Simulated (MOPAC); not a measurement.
**C2H10N2Si (SMILES CN[SiH2]NC) at AM1**

What is the vertical ionisation energy of C2H10N2Si at AM1? 

Program for the calculation: MOPAC 23.2.5.

6 further runs of the same task are left out: 1 that didn't finish, 5 set aside as unsound or not needed.

## Step 1: Starting point

C2H10N2Si has 15 atoms, charge 0, and is taken as a singlet. SMILES: `CN[SiH2]NC`. Geometry: optimised at AM1. This is one conformer, not always the lowest.

Bond lengths: C1–N2 1.413 Å, N2–Si3 1.705 Å, Si3–N4 1.705 Å, N4–C5 1.413 Å, C1–H6 1.128 Å, C1–H7 1.124 Å, C1–H8 1.127 Å, N2–H9 0.986 Å, Si3–H10 1.471 Å, Si3–H11 1.472 Å, N4–H12 0.986 Å, C5–H13 1.124 Å, C5–H14 1.128 Å, C5–H15 1.127 Å. Some angles: C1–N2–Si3 122.1°, N2–Si3–N4 113.5°, Si3–N4–C5 122.1°, C1–N2–H9 113.8°, Si3–N2–H9 123.9°, N2–C1–H6 112.2°, N2–C1–H7 110.0°, N2–C1–H8 111.5°, N2–Si3–H10 109.1°, N2–Si3–H11 108.0°.

## Step 2: The harmonic vibrations at AM1

File run.mop:

```
FORCE THERMO(298,398,100) AM1 AUX(PRECISION=9) THREADS=1
job C2H10N2Si

C      0.092262 +1     1.855094 +1    -1.068303 +1
N     -0.307467 +1     0.543407 +1    -1.410780 +1
Si    -0.956424 +1    -0.534454 +1    -0.260656 +1
N      0.225650 +1    -1.457046 +1     0.550055 +1
C      0.848745 +1    -1.004194 +1     1.735081 +1
H      1.209729 +1     1.991471 +1    -1.137817 +1
H     -0.221817 +1     2.090533 +1    -0.014768 +1
H     -0.375504 +1     2.621205 +1    -1.750277 +1
H     -0.096729 +1     0.293712 +1    -2.340896 +1
H     -1.732123 +1     0.228336 +1     0.729003 +1
H     -1.854618 +1    -1.463589 +1    -0.964965 +1
H      0.599067 +1    -2.300381 +1     0.201901 +1
H      0.340684 +1    -0.072013 +1     2.105095 +1
H      1.940457 +1    -0.767744 +1     1.578673 +1
H      0.793871 +1    -1.778287 +1     2.552741 +1
```

Launch:

```sh
$ mopac run.mop
```

run.out:

```text
MOPAC v23.2.5
AM1 CALCULATION RESULTS
[...]
           Empirical Formula: C2 H10 N2 Si  =    15 atoms
      MOLECULAR POINT GROUP   :   Cs
[...]
 DIPOLE           X         Y         Z       TOTAL
 POINT-CHG.    -0.232     0.339     0.258     0.485
 HYBRID        -0.017    -0.682    -0.904     1.132
 SUM           -0.249    -0.343    -0.645     0.772
          GRADIENT NORM =   0.04166
[...]
          ZERO POINT ENERGY      79.399 KCAL/MOL
[...]
 FREQUENCY            45.15         N  4 -- C  5         +10.7% (825.6%)      0.0%
[...]
 FREQUENCY            51.09         Si 3 -- C  5         +11.4% (999.0%)      0.4%
[...]
 FREQUENCY          3080.46         C  5 -- H 13         +23.5% ( 46.8%)     98.0%
[...]
 FREQUENCY          3080.72         C  1 -- H  7         +23.7% ( 47.0%)     98.1%
[...]
 FREQUENCY          3548.62         N  4 -- H 12         +49.4% ( 70.7%)    100.0%
[...]
 FREQUENCY          3549.03         N  2 -- H  9         +49.4% ( 70.7%)    100.0%
[...]
   TEMP. (K)   PARTITION FUNCTION   H.O.F.    ENTHALPY  HEAT CAPACITY ENTROPY
                                   KCAL/MOL   CAL/MOLE    CAL/K/MOL  CAL/K/MOL
 298.00  VIB.     0.4472D+03                  3425.1136    21.2478    23.6215
         ROT.     0.1568D+06                   888.2803     2.9808    26.7536
         INT.     0.7014D+08                  4313.3939    24.2286    50.3752
         TRA.     0.8282D+27                  1480.4672     4.9680    39.4083
         TOT.                      -39.804    5793.8611    29.1966    89.7835
 298.00  VIB.     0.4472D+03                  3425.1136    21.2478    23.6215
         ROT.     0.1568D+06                   888.2803     2.9808    26.7536
[...]
           FORCE CONSTANT IN CARTESIAN COORDINATES (Millidynes/A)
    ATOM   CHEMICAL       X               Y               Z
   NUMBER   SYMBOL  FORCE CONSTANT  FORCE CONSTANT  FORCE CONSTANT
      1       C       10.699882        8.232598        7.384193
      2       N       11.519547       10.437306        1.360477
      3      Si        5.433906        6.242325        6.072187
      4       N        8.407906        5.473612        9.435813
      5       C        9.004228        8.672968        8.639477
      6       H        1.441817        1.179241        3.873792
      7       H        1.406005        4.514507        0.712389
      8       H        1.421276        2.094567        3.011614
      9       H        2.112335        5.971633        0.169167
     10       H        0.896727        1.593997        1.048998
[...]
 * JOB ENDED NORMALLY *
[...]
```

It took 0.26 s on 1 thread of Intel Xeon Platinum 8259CL at 2.50GHz (Skylake/Cascade Lake), shared host.

## Step 3: The doublet cation: the energy at AM1

File job.mop:

```
AM1 DISP UHF CHARGE=1 1SCF THREADS=1 AUX(PRECISION=6)
C2H10N2Si, AM1

C      0.092262 1     1.855094 1    -1.068303 1
N     -0.307467 1     0.543407 1    -1.410780 1
Si    -0.956424 1    -0.534454 1    -0.260656 1
N      0.225650 1    -1.457046 1     0.550055 1
C      0.848745 1    -1.004194 1     1.735081 1
H      1.209729 1     1.991471 1    -1.137817 1
H     -0.221817 1     2.090533 1    -0.014768 1
H     -0.375504 1     2.621205 1    -1.750277 1
H     -0.096729 1     0.293712 1    -2.340896 1
H     -1.732123 1     0.228336 1     0.729003 1
H     -1.854618 1    -1.463589 1    -0.964965 1
H      0.599067 1    -2.300381 1     0.201901 1
H      0.340684 1    -0.072013 1     2.105095 1
H      1.940457 1    -0.767744 1     1.578673 1
H      0.793871 1    -1.778287 1     2.552741 1
```

Launch:

```sh
$ mopac job.mop
```

job.out:

```text
MOPAC v23.2.5
AM1 CALCULATION RESULTS
[...]
           Empirical Formula: C2 H10 N2 Si  =    15 atoms
      MOLECULAR POINT GROUP   :   Cs
[...]
     SCF FIELD WAS ACHIEVED
[...]
                              SUM =        154.89527 KCAL/MOL = FINAL HEAT OF FORMATION
          TOTAL ENERGY            =       -884.61126 EV
          ELECTRONIC ENERGY       =      -3361.08810 EV
          CORE-CORE REPULSION     =       2476.47684 EV
          COSMO AREA              =        139.77 SQUARE ANGSTROMS
          COSMO VOLUME            =        131.63 CUBIC ANGSTROMS
          IONIZATION POTENTIAL    =         13.917037 EV
          ALPHA SOMO LUMO (EV)    =        -13.917 -4.887
          BETA  SOMO LUMO (EV)    =        -13.928 -7.566
          NO. OF ALPHA ELECTRONS  =         16
          NO. OF BETA  ELECTRONS  =         15
          MOLECULAR WEIGHT        =         90.1999         POINT GROUP:  Cs
[...]
                             CARTESIAN COORDINATES
   1    C        0.092262000     1.855094000    -1.068303000
   2    N       -0.307467000     0.543407000    -1.410780000
   3   Si       -0.956424000    -0.534454000    -0.260656000
   4    N        0.225650000    -1.457046000     0.550055000
   5    C        0.848745000    -1.004194000     1.735081000
   6    H        1.209729000     1.991471000    -1.137817000
   7    H       -0.221817000     2.090533000    -0.014768000
   8    H       -0.375504000     2.621205000    -1.750277000
   9    H       -0.096729000     0.293712000    -2.340896000
  10    H       -1.732123000     0.228336000     0.729003000
  11    H       -1.854618000    -1.463589000    -0.964965000
  12    H        0.599067000    -2.300381000     0.201901000
  13    H        0.340684000    -0.072013000     2.105095000
[...]
              NET ATOMIC CHARGES AND DIPOLE CONTRIBUTIONS
  ATOM NO.   TYPE          CHARGE      No. of ELECS.   s-Pop       p-Pop
    1          C          -0.103727        4.1037     1.22286     2.88087
    2          N          -0.616385        5.6164     1.49977     4.11661
    3         Si           1.156102        2.8439     0.80252     2.04138
    4          N          -0.203487        5.2035     1.56974     3.63375
    5          C          -0.219770        4.2198     1.24508     2.97469
    6          H           0.080526        0.9195     0.91947
    7          H           0.078388        0.9216     0.92161
    8          H           0.113269        0.8867     0.88673
    9          H           0.229461        0.7705     0.77054
   10          H          -0.157907        1.1579     1.15791
   11          H          -0.151333        1.1513     1.15133
   12          H           0.248852        0.7511     0.75115
[...]
 DIPOLE           X         Y         Z       TOTAL
 POINT-CHG.     1.591    -3.116     3.291     4.803
 HYBRID         1.082    -0.429    -0.386     1.226
 SUM            2.672    -3.545     2.905     5.306
[...]
                    (S**2)  =    0.762681
[...]
 * JOB ENDED NORMALLY *
[...]
```

Run time: 0.06 s. Hardware: 1 thread of Intel Xeon Platinum 8259CL at 2.50GHz (Skylake/Cascade Lake), shared host.

## Step 4: Results

At AM1:

```
                                          quantity           value
                     run 2, AM1: heat of formation  -39.8 kcal/mol
            run 2, AM1: lowest harmonic wavenumber         45 cm⁻¹
           run 2, AM1: highest harmonic wavenumber       3549 cm⁻¹
                     run 2, AM1: zero-point energy    332.2 kJ/mol
                      doublet cation: total energy    -32.50886 Eh
        doublet cation: HOMO energy (over α and β)       -13.92 eV
        doublet cation: LUMO energy (over α and β)        -7.57 eV
                 doublet cation: heat of formation  154.9 kcal/mol
                              doublet cation: ⟨S²⟩           0.763
vertical ionisation energy (to the doublet cation)        8.443 eV
```

What this shows: Removing an electron at fixed nuclei costs 8.44 eV (815 kJ/mol). All 39 modes (run 2, AM1) are real, so the shape is a minimum at this level.
